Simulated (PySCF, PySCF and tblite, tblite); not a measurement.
**C5H6N2: conformers and averaged spectra**

Which conformers does C5H6N2 (`Nc1cccnc1`) populate, and what do their averaged NMR parameters look like?

Programs: PySCF 2.14.0 with density-fitted response routines of our own, and tblite 0.8.0. All values are computed, except where a source is named. Atoms count from 0 throughout.

### Step 1. The starting structure

13 atoms, charge 0, multiplicity 1; geometry from: MMFF94s geometry.

Bonds of the start (Å): C1–C2 1.40, C1–C6 1.40, C2–C3 1.38, C2–H9 1.09, C3–C4 1.39, C3–H10 1.08, C4–H11 1.08, C4–N5 1.35, C6–H12 1.09, N0–C1 1.37, N0–H7 1.01, N0–H8 1.01, N5–C6 1.35.

### Step 2. GFN2-xTB relaxation, conformer 1

The job: settings as JSON, then the geometry in Å.

```
{"job": {"xc": "GFN2-xTB", "basis": "xTB", "kind": "relax"}, "charge": 0, "multiplicity": 1}
N     -2.070400     0.610800    -0.178500
C     -0.792600     0.139200    -0.067200
C      0.297800     1.002700     0.094300
C      1.587200     0.515100     0.167700
C      1.772700    -0.864100     0.105900
N      0.761600    -1.745500    -0.062700
C     -0.481600    -1.220100    -0.144000
H     -2.854700    -0.021200    -0.218700
H     -2.268500     1.594100    -0.048700
H      0.121900     2.077700     0.146000
H      2.431200     1.172400     0.295300
H      2.763100    -1.300900     0.161700
H     -1.272100    -1.959700    -0.269000
```

The run is started by

```bash
$ OMP_NUM_THREADS=1 python ens_run.py task.json out
```

The driver reads the study from task.json and runs its stages one after another.

The log of the run:

```text
step      E/eV     max force
  0    -532.94317    2.076
  1    -533.00255    0.514
  2    -533.00992    0.198
  3    -533.01492    0.155
  4    -533.01691    0.121
  5    -533.01867    0.114
  6    -533.02026    0.107
  7    -533.02182    0.109
  8    -533.02285    0.107
  9    -533.02382    0.103
 10    -533.02527    0.144
 11    -533.02734    0.206
 12    -533.02966    0.181
 13    -533.03202    0.105
 14    -533.03297    0.083
 15    -533.03353    0.065
 16    -533.03385    0.057
 17    -533.03407    0.034
 18    -533.03407    0.034
 19    -533.03417    0.028
 20    -533.03435    0.024
 21    -533.03441    0.020
 22    -533.03453    0.026
 23    -533.03462    0.028
 24    -533.03473    0.025
 25    -533.03480    0.026
 26    -533.03487    0.024
 27    -533.03493    0.024
 28    -533.03502    0.025
 29    -533.03512    0.027
 30    -533.03521    0.021
 31    -533.03526    0.015
 32    -533.03529    0.016
 33    -533.03532    0.018
 34    -533.03534    0.016
 35    -533.03537    0.012
 36    -533.03539    0.010
 37    -533.03540    0.009
 38    -533.03541    0.009
 39    -533.03542    0.011
 40    -533.03543    0.010
 41    -533.03544    0.007
 42    -533.03545    0.007
 43    -533.03546    0.005
 44    -533.03546    0.005
 45    -533.03546    0.005
 46    -533.03546    0.004
```

Gain 0.092 eV; displacement 0.05 Å root mean square.

### Step 3. DFT optimisation, start 1: PBE0-D3(BJ)/def2-SVP

The job: settings as JSON, then the geometry in Å.

```
{"job": {"kind": "geom", "xc": "PBE0", "basis": "def2-SVP", "d3": "d3bj", "grid": 1, "maxiter": 40}, "charge": 0, "multiplicity": 1}
N     -2.058430     0.611229    -0.282838
C     -0.775437     0.150592    -0.101299
C      0.298969     1.025623     0.071435
C      1.576630     0.509402     0.174904
C      1.748009    -0.865494     0.106801
N      0.739034    -1.705932    -0.053880
C     -0.478513    -1.216870    -0.155149
H     -2.801705    -0.052051    -0.138694
H     -2.254864     1.547910     0.030408
H      0.122351     2.091528     0.121097
H      2.424283     1.163767     0.310157
H      2.727408    -1.316527     0.185243
H     -1.272123    -1.942690    -0.285914
```

The log of the run:

```text
step      E/eV     max force
  0     -8247.22789   0.5598
  1     -8247.25743   0.0955
  2     -8247.25787   0.0142
```

Run time: 15 s. Hardware: 1 thread of Intel Xeon Platinum 8488C, shared host; peak memory 0.49 GiB.

Gain 0.030 eV; displacement 0.02 Å root mean square.

### Step 4. Shieldings, conformer 1: wB97X-D/pcSseg-1 in chloroform

The job: settings as JSON, then the geometry in Å.

```
{"job": {"xc": "wB97X-D", "basis": "pcSseg-1", "solvent": "chloroform", "kind": "nmr", "pop": true}, "charge": 0, "multiplicity": 1}
N     -2.069270     0.611363    -0.286610
C     -0.781430     0.157551    -0.116261
C      0.301607     1.031228     0.060901
C      1.582972     0.506313     0.176807
C      1.759810    -0.875292     0.113295
N      0.740238    -1.714692    -0.052385
C     -0.481669    -1.219307    -0.162871
H     -2.811235    -0.057548    -0.129216
H     -2.278790     1.539190     0.055750
H      0.133751     2.111269     0.104111
H      2.441156     1.167845     0.316458
H      2.758049    -1.317532     0.201875
H     -1.299575    -1.939901    -0.299584
```

The log of the run:

```text
coarse grid: 11280 points
cycle   1  E = -303.4292041258  dE =  1.462e+00  |g| = 3.570e-01  |ddm| = 3.452e+00
cycle   2  E = -303.4456613638  dE = -1.646e-02  |g| = 3.176e-01  |ddm| = 6.743e-01
cycle   3  E = -303.4649148148  dE = -1.925e-02  |g| = 5.217e-02  |ddm| = 2.557e-01
cycle   4  E = -303.4655439742  dE = -6.292e-04  |g| = 2.137e-02  |ddm| = 7.158e-02
cycle   5  E = -303.4656491225  dE = -1.051e-04  |g| = 6.080e-03  |ddm| = 2.684e-02
cycle   6  E = -303.4656595705  dE = -1.045e-05  |g| = 1.692e-03  |ddm| = 8.553e-03
cycle   7  E = -303.4656606464  dE = -1.076e-06  |g| = 6.275e-04  |ddm| = 2.952e-03
final grid: 110256 points
cycle   8  E = -303.5059341856  dE = -1.318e-04  |g| = 4.696e-03  |ddm| = 4.396e-02
cycle   9  E = -303.5059366800  dE = -2.494e-06  |g| = 4.159e-03  |ddm| = 8.048e-03
cycle  10  E = -303.5059399519  dE = -3.272e-06  |g| = 5.739e-04  |ddm| = 2.637e-03
cycle  11  E = -303.5059400439  dE = -9.195e-08  |g| = 2.906e-04  |ddm| = 1.089e-03
cycle  12  E = -303.5059400679  dE = -2.399e-08  |g| = 7.293e-05  |ddm| = 3.742e-04
cycle  13  E = -303.5059400700  dE = -2.122e-09  |g| = 3.484e-05  |ddm| = 1.369e-04
cycle  14  E = -303.5059400706  dE = -6.438e-10  |g| = 9.507e-06  |ddm| = 7.986e-05
converged SCF energy = -303.5059400706

GIAO shielding tensors (ppm)
atom      isotropic    diamagn.    paramagn.     s11        s22        s33       span
  0 N      198.544     319.347    -120.803    171.076    174.374    250.182     79.106
  1 C       34.157     256.036    -221.879    -64.049      9.776    156.743    220.793
  2 C       59.321     253.240    -193.920    -33.930     43.241    168.651    202.581
  3 C       53.249     257.272    -204.022    -64.369     49.047    175.069    239.438
  4 C       40.559     251.995    -211.436    -64.523     39.261    146.940    211.463
  5 N      -89.252     332.366    -421.618   -387.877   -180.767    300.889    688.766
  6 C       43.823     250.616    -206.792    -47.499     44.927    134.041    181.540
  7 H       27.804      31.010      -3.206     20.959     26.147     36.306     15.346
  8 H       27.914      31.290      -3.376     20.974     26.636     36.131     15.157
  9 H       24.253      31.562      -7.310     20.702     23.982     28.075      7.373
 10 H       24.115      30.276      -6.162     21.639     23.528     27.177      5.537
 11 H       23.329      29.016      -5.688     19.743     23.755     26.488      6.745
 12 H       23.214      30.401      -7.187     19.058     22.794     27.790      8.732
```

It took 15 s on 1 thread of Intel Xeon Platinum 8488C, shared host; peak memory 0.87 GiB.

This run: HOMO -7.95 eV, LUMO 1.11 eV; dipole 4.27 D.

### Step 5. Single-point energy, conformer 1: CAM-B3LYP/def2-TZVP in chloroform

Changed since step 4:

```diff
@@ -1,2 +1,2 @@
-{"job": {"xc": "wB97X-D", "basis": "pcSseg-1", "solvent": "chloroform", "kind": "nmr", "pop": true}, "charge": 0, "multiplicity": 1}
+{"job": {"xc": "CAM-B3LYP", "basis": "def2-TZVP", "solvent": "chloroform", "kind": "sp"}, "charge": 0, "multiplicity": 1}
 N     -2.069270     0.611363    -0.286610
```

The log of the run:

```text
coarse grid: 11280 points
cycle   1  E = -303.5780792145  dE =  1.384e+00  |g| = 3.767e-01  |ddm| = 3.019e+00
cycle   2  E = -303.5890641779  dE = -1.098e-02  |g| = 3.648e-01  |ddm| = 9.221e-01
cycle   3  E = -303.6146292141  dE = -2.557e-02  |g| = 6.449e-02  |ddm| = 3.822e-01
cycle   4  E = -303.6153669898  dE = -7.378e-04  |g| = 3.056e-02  |ddm| = 1.164e-01
cycle   5  E = -303.6155700626  dE = -2.031e-04  |g| = 6.787e-03  |ddm| = 2.929e-02
cycle   6  E = -303.6155808190  dE = -1.076e-05  |g| = 2.500e-03  |ddm| = 1.695e-02
cycle   7  E = -303.6155824709  dE = -1.652e-06  |g| = 5.870e-04  |ddm| = 3.818e-03
final grid: 110256 points
cycle   8  E = -303.6057508668  dE = -3.846e-05  |g| = 4.080e-03  |ddm| = 6.609e-02
cycle   9  E = -303.6057519699  dE = -1.103e-06  |g| = 3.572e-03  |ddm| = 8.798e-03
cycle  10  E = -303.6057545079  dE = -2.538e-06  |g| = 4.695e-04  |ddm| = 3.403e-03
cycle  11  E = -303.6057545447  dE = -3.681e-08  |g| = 2.552e-04  |ddm| = 6.955e-04
cycle  12  E = -303.6057545584  dE = -1.371e-08  |g| = 4.409e-05  |ddm| = 2.731e-04
cycle  13  E = -303.6057545588  dE = -4.170e-10  |g| = 2.166e-05  |ddm| = 1.082e-04
converged SCF energy = -303.6057545588
```

It took 15 s on 1 thread of Intel Xeon Platinum 8488C, shared host; peak memory 1.1 GiB.

This run: HOMO -7.36 eV, LUMO 0.46 eV; dipole 4.28 D.

### Step 6. Couplings, conformer 1: B3LYP/pcJ-1

Changed since step 5:

```diff
@@ -1,2 +1,2 @@
-{"job": {"xc": "CAM-B3LYP", "basis": "def2-TZVP", "solvent": "chloroform", "kind": "sp"}, "charge": 0, "multiplicity": 1}
+{"job": {"xc": "B3LYP", "basis": "pcJ-1", "kind": "j"}, "charge": 0, "multiplicity": 1}
 N     -2.069270     0.611363    -0.286610
```

The log of the run:

```text
coarse grid: 11280 points
cycle   1  E = -303.5547713419  dE =  1.133e+00  |g| = 4.385e-01  |ddm| = 3.337e+00
cycle   2  E = -303.5355226160  dE =  1.925e-02  |g| = 5.414e-01  |ddm| = 1.089e+00
cycle   3  E = -303.5993794457  dE = -6.386e-02  |g| = 1.202e-01  |ddm| = 6.208e-01
cycle   4  E = -303.6017441729  dE = -2.365e-03  |g| = 5.926e-02  |ddm| = 1.312e-01
cycle   5  E = -303.6025511712  dE = -8.070e-04  |g| = 1.426e-02  |ddm| = 6.813e-02
cycle   6  E = -303.6026015569  dE = -5.039e-05  |g| = 4.815e-03  |ddm| = 1.735e-02
cycle   7  E = -303.6026069334  dE = -5.376e-06  |g| = 7.278e-04  |ddm| = 3.953e-03
final grid: 110256 points
cycle   8  E = -303.6553021489  dE = -1.030e-04  |g| = 5.992e-03  |ddm| = 2.326e-02
cycle   9  E = -303.6552984679  dE =  3.681e-06  |g| = 7.257e-03  |ddm| = 1.102e-02
cycle  10  E = -303.6553095424  dE = -1.107e-05  |g| = 1.282e-03  |ddm| = 6.232e-03
cycle  11  E = -303.6553097940  dE = -2.516e-07  |g| = 7.640e-04  |ddm| = 1.639e-03
cycle  12  E = -303.6553099346  dE = -1.406e-07  |g| = 1.527e-04  |ddm| = 6.960e-04
cycle  13  E = -303.6553099405  dE = -5.877e-09  |g| = 1.792e-05  |ddm| = 1.415e-04
cycle  14  E = -303.6553099405  dE = -5.002e-11  |g| = 1.132e-05  |ddm| = 2.290e-05
converged SCF energy = -303.6553099405

Indirect spin-spin couplings (Hz)
  i      j    bonds     total        FC       PSO       DSO        SD
  0 N    1 C    1    -14.835   -17.217     2.311    -0.099     0.170
  0 N    2 C    2     -3.146    -2.917     0.200     0.009    -0.437
  0 N    3 C    3     -0.692    -0.780    -0.097     0.033     0.152
  0 N    4 C    4     -0.684    -0.408     0.158     0.032    -0.466
  0 N    5 N    3     -0.430    -0.384     0.064    -0.015    -0.096
  0 N    6 C    2     -3.866    -3.544     0.082     0.004    -0.408
  0 N    7 H    1    -86.940   -83.750    -2.602    -0.295    -0.292
  0 N    8 H    1    -87.084   -83.846    -2.642    -0.295    -0.302
  0 N    9 H    3     -2.113    -2.262     0.096     0.003     0.050
  0 N   10 H    4     -0.494    -0.484    -0.162     0.139     0.013
  0 N   12 H    3     -1.169    -1.276     0.060    -0.006     0.053
  1 C    2 C    1     65.389    71.634    -6.536     0.291         -
  1 C    3 C    2     -0.601    -0.701     0.084     0.017         -
  1 C    4 C    3     12.292    11.671     0.604     0.017         -
  1 C    5 N    2      2.515     2.382    -0.235     0.007     0.361
  1 C    6 C    1     63.520    69.736    -6.526     0.310         -
  1 C    7 H    2      0.270     1.029    -0.306    -0.453         -
  1 C    8 H    2      0.276     1.013    -0.274    -0.463         -
  1 C    9 H    2     -0.350     0.777    -0.929    -0.198         -
  1 C   10 H    3      7.704     7.799     0.338    -0.433         -
  1 C   11 H    4     -1.714    -1.702     0.393    -0.404         -
  1 C   12 H    2      7.689     8.684    -0.827    -0.169         -
  2 C    3 C    1     63.960    70.965    -7.238     0.234         -
  2 C    4 C    2     -2.094    -2.083    -0.006    -0.005         -
  2 C    5 N    3     -3.421    -1.994    -0.193     0.009    -1.243
  2 C    6 C    2      1.329     1.023     0.295     0.011         -
  2 C    7 H    3      8.988     9.136     0.445    -0.593         -
  2 C    8 H    3      3.594     4.041    -0.503     0.056         -
  2 C    9 H    1    163.756   162.389     0.440     0.927         -
  2 C   10 H    2      1.664     2.891    -0.904    -0.322         -
  2 C   11 H    3      7.433     7.564     0.369    -0.500         -
  2 C   12 H    3      4.759     4.783     0.475    -0.498         -
  3 C    4 C    1     59.928    66.772    -7.088     0.244         -
  3 C    5 N    2      2.445     2.381    -0.370     0.017     0.416
  3 C    6 C    3     10.678    10.160     0.516     0.003         -
  3 C    7 H    4      1.573     1.601     0.375    -0.404         -
  3 C    9 H    2      0.136     1.383    -0.926    -0.321         -
  3 C   10 H    1    167.635   166.598     0.189     0.848         -
  3 C   11 H    2     10.699    11.744    -0.710    -0.335         -
  3 C   12 H    4     -1.703    -1.708     0.467    -0.463         -
  4 C    5 N    1     -1.126    -6.250     5.918    -0.089    -0.704
  4 C    6 C    2     -5.341    -5.032    -0.265    -0.044         -
  4 C    9 H    3      6.949     7.070     0.363    -0.483         -
  4 C   10 H    2      3.418     4.628    -0.914    -0.296         -
  4 C   11 H    1    189.316   188.328     0.045     0.943         -
  4 C   12 H    3     11.723    11.985     0.340    -0.602         -
  5 N    6 C    1     -1.733    -7.048     6.084    -0.092    -0.678
  5 N   10 H    3     -1.412    -1.476    -0.174     0.223     0.016
  5 N   11 H    2    -12.987   -14.139     1.056     0.129    -0.033
  5 N   12 H    2    -12.019   -13.179     1.081     0.119    -0.040
  6 C    7 H    3      3.607     4.032    -0.543     0.117         -
  6 C    8 H    3      9.462     9.563     0.463    -0.564         -
  6 C    9 H    3      4.775     4.777     0.479    -0.481         -
  6 C   10 H    4     -1.201    -1.200     0.450    -0.451         -
  6 C   11 H    3     12.771    13.007     0.369    -0.605         -
  6 C   12 H    1    182.589   181.459     0.093     1.037         -
  7 H    8 H    2     -0.164    -0.914     5.990    -5.240         -
  7 H    9 H    4     -0.307    -0.139     1.964    -2.132         -
  7 H   10 H    5      0.524     0.625     1.456    -1.556         -
  8 H   12 H    4     -0.524    -0.381     1.958    -2.102         -
  9 H   10 H    3      8.935     9.183     0.148    -0.395         -
  9 H   11 H    4      1.194     1.309     1.724    -1.839         -
  9 H   12 H    4      2.967     3.083     1.846    -1.961         -
 10 H   11 H    3      5.213     5.417     0.247    -0.451         -
 10 H   12 H    5      0.721     0.857     1.772    -1.908         -
 11 H   12 H    4     -0.894    -0.728     1.827    -1.994         -
```

It took 33 s on 1 thread of Intel Xeon Platinum 8488C, shared host; peak memory 1.1 GiB.

This run: HOMO -5.99 eV, LUMO -0.72 eV; dipole 3.46 D.

[end of part 1 of 2]
